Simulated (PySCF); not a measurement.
# PtF6−: ligand-field states, spin distribution, part 2 of 2

PySCF 2.14.0. Atoms count from 0. Earlier steps stand in the parts before.

## Step 8: Ligand-field states: state-averaged CASSCF (basis x2c-TZVPall) in dichloromethane

The job: settings as JSON, then the geometry in Å.

```
{"job": {"kind": "lf", "basis": "x2c-TZVPall", "nevpt": true, "solvent": "dichloromethane"}, "charge": -1, "metal": "Pt", "open_shell": "d5"}
Pt     0.000000     0.000000     0.000000
F      1.890338     0.000000     0.000000
F     -1.890338    -0.000000    -0.000000
F     -0.000000     1.890338    -0.000000
F      0.000000    -1.890338     0.000000
F     -0.000000    -0.000000     1.890338
F      0.000000     0.000000    -1.890338
```

With the program's defaults for keys left out, this is: state-averaged CASSCF of the metal d shell, SC-NEVPT2 on the averaged canonical orbitals, state-interaction spin-orbit coupling.

The log of the run:

```text
basis functions 267, electrons 133, active (5e, 5o)
stage 1: DIIS on the effective Fock matrix, level shift 0.30
cycle   1  E = -19006.8802133624  dE = -1.901e+04  max|g| = 1.532e+00
cycle   2  E = -19007.0570401389  dE = -1.768e-01  max|g| = 1.027e+00
cycle   3  E = -19009.5862001163  dE = -2.529e+00  max|g| = 6.568e-01
cycle   4  E = -19010.0832407802  dE = -4.970e-01  max|g| = 1.862e-01
cycle   5  E = -19010.1236356095  dE = -4.039e-02  max|g| = 7.812e-02
cycle   6  E = -19010.1357548318  dE = -1.212e-02  max|g| = 1.739e-02
cycle   7  E = -19010.1369224035  dE = -1.168e-03  max|g| = 1.592e-02
cycle   8  E = -19010.1372937115  dE = -3.713e-04  max|g| = 4.853e-03
cycle   9  E = -19010.1373586572  dE = -6.495e-05  max|g| = 3.976e-03
cycle  10  E = -19010.1373703853  dE = -1.173e-05  max|g| = 1.720e-03
cycle  11  E = -19010.1373742577  dE = -3.872e-06  max|g| = 1.377e-03
cycle  12  E = -19010.1373762032  dE = -1.946e-06  max|g| = 8.252e-04
cycle  13  E = -19010.1373769431  dE = -7.399e-07  max|g| = 7.046e-04
cycle  14  E = -19010.1373773401  dE = -3.970e-07  max|g| = 4.216e-04
cycle  15  E = -19010.1373775233  dE = -1.832e-07  max|g| = 3.094e-04
cycle  16  E = -19010.1373776122  dE = -8.891e-08  max|g| = 1.877e-04
cycle  17  E = -19010.1373776505  dE = -3.827e-08  max|g| = 1.672e-04
cycle  18  E = -19010.1373776706  dE = -2.017e-08  max|g| = 1.170e-04
cycle  19  E = -19010.1373776796  dE = -9.000e-09  max|g| = 8.573e-05
cycle  20  E = -19010.1373776846  dE = -4.966e-09  max|g| = 6.202e-05
cycle  21  E = -19010.1373776871  dE = -2.539e-09  max|g| = 4.525e-05
cycle  22  E = -19010.1373776885  dE = -1.393e-09  max|g| = 3.257e-05
cycle  23  E = -19010.1373776893  dE = -7.276e-10  max|g| = 2.347e-05
cycle  24  E = -19010.1373776896  dE = -3.711e-10  max|g| = 1.686e-05
cycle  25  E = -19010.1373776898  dE = -2.037e-10  max|g| = 1.206e-05
cycle  26  E = -19010.1373776899  dE = -9.095e-11  max|g| = 8.559e-06
converged average energy = -19010.1373776899

 mult deg   label        CASSCF/cm-1   NEVPT2/cm-1
   2   3   2T2g                0.0           0.0
   4   3   4T1g            25344.9       27339.5
   4   3   4T2g            31971.3       30638.3
   2   3   2T1g            33675.0       34532.5
   2   1   2A2g            34275.5       35055.2
   2   3   2T2g            36004.6       36666.6
   2   2   2Eg             38077.1       37758.9
   2   3   2T2g            43938.8       40378.5
   2   3   2T1g            43492.2       40673.6
   2   1   2A1g            49321.9       43867.5
   6   1   6A1g            42306.0       48997.9
   2   2   2Eg             55217.7       50198.2
   4   1   4A1g            58984.3       62509.2
   4   2   4Eg             60879.8       64039.5
   4   2   4Eg             65135.4       64780.2
   4   3   4T2g            63199.9       65265.8
   2   1   2A1g            67757.0       69732.6
   4   1   4A2g            76219.2       70321.7
   2   3   2T2g            70822.3       71250.9
   4   3   4T1g            71599.9       71498.4
   2   2   2Eg             71543.9       72086.1
   2   3   2T2g            74193.0       73619.9
   2   3   2T1g            74921.8       74031.3
   2   1   2A2g            77010.6       74380.8
   2   3   2T1g            78436.5       74497.8
   2   1   2A1g            78404.5       75191.4
   2   2   2Eg             78562.0       75332.3
   2   3   2T1g            81728.1       79502.2
   2   3   2T2g            86636.5       80775.3
   2   2   2Eg             89080.9       81030.2
   2   3   2T1g           101379.0       88164.3
   2   3   2T2g           104157.9       91068.5
   4   3   4T1g           101228.0      102412.8
   4   3   4T2g           107997.9      105908.7
   2   3   2T1g           109799.9      108902.2
   2   1   2A2g           110046.5      110026.3
   2   3   2T2g           113617.4      110567.3
   2   2   2Eg            114629.8      112342.8
   2   3   2T2g           119526.4      114394.2
   2   3   2T1g           122325.1      115814.1
   2   1   2A1g           125824.4      116750.9
   2   2   2Eg            135790.4      123591.6
   2   3   2T2g           153372.0      149375.9

spin-orbit levels / cm-1
      0.00  x2  2T2g 0.92 4T1g 0.05
   7829.45  x4  2T2g 0.94 4T1g 0.03
  29031.81  x4  4T1g 0.61 4T2g 0.21 2Eg 0.06
  32356.51  x2  4T1g 0.81 6A1g 0.05 4T2g 0.04
  33160.54  x4  4T1g 0.75 4T2g 0.18
  34385.63  x2  4T1g 0.65 4T2g 0.30
  36512.56  x2  4T2g 0.63 4T1g 0.29
  36952.81  x2  4T2g 0.64 2A2g 0.20 2T2g 0.06
  36953.75  x4  4T2g 0.43 4T1g 0.23 2T1g 0.15
  36997.09  x4  4T2g 0.65 4T1g 0.14 2T2g 0.11
  38733.24  x4  2T1g 0.57 4T2g 0.25 2Eg 0.10
  40788.00  x2  2T2g 0.48 2A2g 0.37 2T2g 0.09
  41603.07  x2  2T1g 0.69 2T1g 0.20 2A1g 0.06
  43496.13  x4  2T2g 0.54 2T2g 0.23 2T1g 0.12
  44583.65  x2  2T2g 0.34 2A2g 0.33 4T2g 0.27
  45574.22  x4  2Eg 0.46 2T2g 0.24 4T2g 0.09
  46399.54  x4  2Eg 0.28 2T2g 0.22 2T1g 0.20
  48718.96  x2  2T1g 0.68 2T1g 0.22 4T2g 0.04
  49335.08  x4  2T1g 0.55 2T2g 0.24 2T1g 0.06
  50115.37  x2  2T2g 0.87 2T2g 0.04 2A2g 0.04
```

Run time: 57 s. Hardware: 1 thread of Arm Neoverse V1, shared host; peak memory 0.86 GiB.

Warnings kept with the result: strongly covalent, metal-shell active space is small for this complex.

From this job:

```tsv
quantity	value
spin-orbit constant ζ	4226 cm⁻¹
```

Powder susceptibility:

```tsv
T (K)	χT (cm³ K/mol)	μ(eff)
2	0.333	1.63
20	0.336	1.64
100	0.347	1.67
300	0.374	1.73
```

## Step 9: Ligand-field states: state-averaged CASSCF (avg hs) in dichloromethane

The job: settings as JSON, then the geometry in Å.

```
{"job": {"kind": "lf", "basis": {"metal": "x2c-TZVPall", "ligand": "x2c-SVPall"}, "nevpt": true, "solvent": "dichloromethane", "avg": "hs"}, "charge": -1, "metal": "Pt", "open_shell": "d5"}
Pt     0.000000     0.000000     0.000000
F      1.890338     0.000000     0.000000
F     -1.890338    -0.000000    -0.000000
F     -0.000000     1.890338    -0.000000
F      0.000000    -1.890338     0.000000
F     -0.000000    -0.000000     1.890338
F      0.000000     0.000000    -1.890338
```

Method: state-averaged CASSCF of the metal d shell, SC-NEVPT2 on the averaged canonical orbitals, state-interaction spin-orbit coupling.

The log of the run:

```text
basis functions 165, electrons 133, active (5e, 5o)
stage 1: DIIS on the effective Fock matrix, level shift 0.30
cycle   1  E = -19006.2325983698  dE = -1.901e+04  max|g| = 1.637e+00
cycle   2  E = -19006.7311617837  dE = -4.986e-01  max|g| = 1.062e+00
cycle   3  E = -19009.2355057820  dE = -2.504e+00  max|g| = 5.629e-01
cycle   4  E = -19009.4750341725  dE = -2.395e-01  max|g| = 1.907e-01
cycle   5  E = -19009.5212179478  dE = -4.618e-02  max|g| = 4.771e-02
cycle   6  E = -19009.5275003908  dE = -6.282e-03  max|g| = 3.153e-02
cycle   7  E = -19009.5293616937  dE = -1.861e-03  max|g| = 1.629e-02
cycle   8  E = -19009.5297676391  dE = -4.059e-04  max|g| = 7.189e-03
cycle   9  E = -19009.5298753644  dE = -1.077e-04  max|g| = 5.067e-03
cycle  10  E = -19009.5298792250  dE = -3.861e-06  max|g| = 4.139e-03
cycle  11  E = -19009.5298927017  dE = -1.348e-05  max|g| = 2.983e-03
cycle  12  E = -19009.5298946917  dE = -1.990e-06  max|g| = 2.500e-03
cycle  13  E = -19009.5298921379  dE =  2.554e-06  max|g| = 3.242e-03
cycle  14  E = -19009.5298900501  dE =  2.088e-06  max|g| = 2.842e-03
cycle  15  E = -19009.5298976782  dE = -7.628e-06  max|g| = 2.885e-03
cycle  16  E = -19009.5299001779  dE = -2.500e-06  max|g| = 2.665e-03
cycle  17  E = -19009.5299024567  dE = -2.279e-06  max|g| = 2.375e-03
cycle  18  E = -19009.5299040458  dE = -1.589e-06  max|g| = 2.147e-03
cycle  19  E = -19009.5299054737  dE = -1.428e-06  max|g| = 1.893e-03
cycle  20  E = -19009.5299064595  dE = -9.859e-07  max|g| = 1.747e-03
cycle  21  E = -19009.5299072528  dE = -7.933e-07  max|g| = 1.585e-03
cycle  22  E = -19009.5299079251  dE = -6.722e-07  max|g| = 1.428e-03
cycle  23  E = -19009.5299085240  dE = -5.989e-07  max|g| = 1.301e-03
cycle  24  E = -19009.5299089652  dE = -4.412e-07  max|g| = 1.201e-03
cycle  25  E = -19009.5299092082  dE = -2.429e-07  max|g| = 1.137e-03
cycle  26  E = -19009.5299095172  dE = -3.091e-07  max|g| = 1.052e-03
stage 2: quasi-Newton rotations from the point of smallest gradient
cycle  28  E = -19009.5299101930  dE = -6.758e-07  max|g| = 8.945e-04
cycle  29  E = -19009.5299111425  dE = -9.495e-07  max|g| = 1.409e-04
cycle  30  E = -19009.5299112242  dE = -8.171e-08  max|g| = 8.044e-05
cycle  31  E = -19009.5299112506  dE = -2.632e-08  max|g| = 2.645e-05
cycle  32  E = -19009.5299112524  dE = -1.794e-09  max|g| = 1.111e-05
cycle  33  E = -19009.5299112527  dE = -3.893e-10  max|g| = 4.411e-06
converged average energy = -19009.5299112527

 mult deg   label        CASSCF/cm-1   NEVPT2/cm-1
   2   3   2T2g                0.0           0.0
   4   3   4T1g            24496.5       30014.0
   4   3   4T2g            30989.6       33981.9
   2   3   2T1g            33295.8       37445.4
   2   1   2A2g            34219.8       38460.7
   2   3   2T2g            36318.7       40067.7
   2   2   2Eg             38291.6       41382.5
   2   3   2T2g            43869.2       44156.5
   2   3   2T1g            43776.8       44847.0
   2   1   2A1g            49162.4       48326.9
   6   1   6A1g            40548.3       53864.2
   2   2   2Eg             55955.2       55398.8
   4   1   4A1g            58291.2       67649.0
   4   2   4Eg             60790.1       69382.7
   4   2   4Eg             64738.8       70853.5
   4   3   4T2g            63081.5       71366.1
   2   1   2A1g            67598.3       75125.1
   4   1   4A2g            75512.4       76713.7
   2   3   2T2g            71237.1       77373.7
   4   3   4T1g            72625.1       77967.8
   2   2   2Eg             72472.4       78041.8
   2   3   2T2g            74888.4       79816.9
   2   3   2T1g            75974.2       80171.9
   2   1   2A2g            77854.3       80831.7
   2   3   2T1g            78734.9       81262.4
   2   1   2A1g            79381.8       81545.3
   2   2   2Eg             79811.9       81756.2
   2   3   2T1g            83370.8       86223.3
   2   3   2T2g            88046.5       87975.3
   2   2   2Eg             90220.8       88217.8
   2   3   2T1g           102200.6       96695.2
   2   3   2T2g           105525.4       99570.0
   4   3   4T1g           102701.5      110386.7
   4   3   4T2g           109342.7      114527.7
   2   3   2T1g           111741.1      117031.2
   2   1   2A2g           112296.4      118410.4
   2   3   2T2g           116411.1      119085.9
   2   2   2Eg            117185.6      120909.7
   2   3   2T2g           121738.4      122985.5
   2   3   2T1g           125436.2      124596.6
   2   1   2A1g           128071.9      126793.0
   2   2   2Eg            139751.4      133442.1
   2   3   2T2g           158176.0      158718.7

spin-orbit levels / cm-1
      0.00  x2  2T2g 0.93 4T1g 0.05
   8361.79  x4  2T2g 0.94
  31914.33  x2  4T1g 0.63 4T2g 0.19 2Eg 0.05
  31914.34  x2  4T1g 0.63 4T2g 0.19 2Eg 0.05
  35301.93  x2  4T1g 0.83 6A1g 0.05 2T2g 0.04
  36193.18  x4  4T1g 0.77 4T2g 0.16
  37537.42  x2  4T1g 0.72 4T2g 0.23
  40014.17  x2  4T2g 0.69 4T1g 0.22
  40326.18  x4  4T2g 0.36 2T1g 0.23 4T1g 0.22
  40483.82  x2  4T2g 0.64 2A2g 0.20 2T2g 0.07
  40529.83  x2  4T2g 0.67 4T1g 0.12 2T2g 0.12
  40529.85  x2  4T2g 0.67 4T1g 0.12 2T2g 0.12
  42105.30  x2  2T1g 0.50 4T2g 0.33 2Eg 0.10
  42105.32  x2  2T1g 0.50 4T2g 0.33 2Eg 0.10
  44372.61  x2  2T2g 0.50 2A2g 0.36 2T2g 0.08
  45100.63  x2  2T1g 0.72 2T1g 0.17 2A1g 0.05
  47471.37  x4  2T2g 0.56 2T2g 0.22 2T1g 0.11
  48549.10  x2  2A2g 0.34 2T2g 0.32 4T2g 0.29
  49486.09  x4  2Eg 0.47 2T2g 0.25 4T2g 0.10
  50446.32  x2  2Eg 0.29 2T2g 0.23 2T1g 0.17
  50446.33  x2  2Eg 0.29 2T2g 0.23 2T1g 0.17
  53145.99  x2  2T1g 0.71 2T1g 0.19 4T2g 0.03
  53752.30  x4  2T1g 0.60 2T2g 0.22 2T1g 0.05
  54462.63  x2  2T2g 0.88 2A2g 0.04 2T2g 0.04
```

It took 27 s on 1 thread of Arm Neoverse V1, shared host; peak memory 0.62 GiB.

Warnings kept with the result: strongly covalent, metal-shell active space is small for this complex.

In short:

```tsv
quantity	value
spin-orbit constant ζ	4430 cm⁻¹
```

Powder susceptibility:

```tsv
T (K)	χT (cm³ K/mol)	μ(eff)
2	0.354	1.68
20	0.356	1.69
100	0.367	1.71
300	0.394	1.77
```

## Step 10: Ligand field across the series

From the NEVPT2 states (cm⁻¹; the spread is that of the fitted one-electron ligand-field levels):

```tsv
step	setting	ground state	next state	orbital spread	Racah B	ζ	μ(eff), 300 K
3	as given	2T2g	4T1g at 27964	36913	516	4209	1.73
8	basis x2c-TZVPall	2T2g	4T1g at 27340	36316	506	4226	1.73
9	avg hs	2T2g	4T1g at 30014	38630	571	4430	1.77
```

## Step 11: Summary of results

What follows sums up all 2 parts.

| quantity | value |
| --- | --- |
| rotational constants (main isotopes) | 1.88, 1.85, 1.85 GHz |
| spin-orbit constant ζ (step 3, state-averaged CASSCF in dichloromethane) | 4209 cm⁻¹ |
| ground multiplicity, μ(eff) at 300 K (step 3, 6 donors at 1.89 Å) | 2, 1.73 μB |
| ground multiplicity, μ(eff) at 300 K (step 8, 6 donors at 1.89 Å) | 2, 1.73 μB |
| ground multiplicity, μ(eff) at 300 K (step 9, 6 donors at 1.89 Å) | 2, 1.77 μB |

What this shows: The optimisation took 5 steps and gained 0.071 eV; among the close pairs (by a distance rule), Pt0–F5 changed most, from 1.845 to 1.892 Å. The next job takes another geometry, as its input shows. In step 3, χT goes from 0.33 at 2 K to 0.37 cm³ K/mol at 300 K, as higher levels fill or mix in. The spread of the ligand-field levels runs from 36316 cm⁻¹ (basis x2c-TZVPall) to 38630 cm⁻¹ (avg hs); μ(eff) at 300 K: 1.73 to 1.77 μB. The bonding is strongly covalent, and an active space of the metal's shell alone is small for it, so these values are rough.
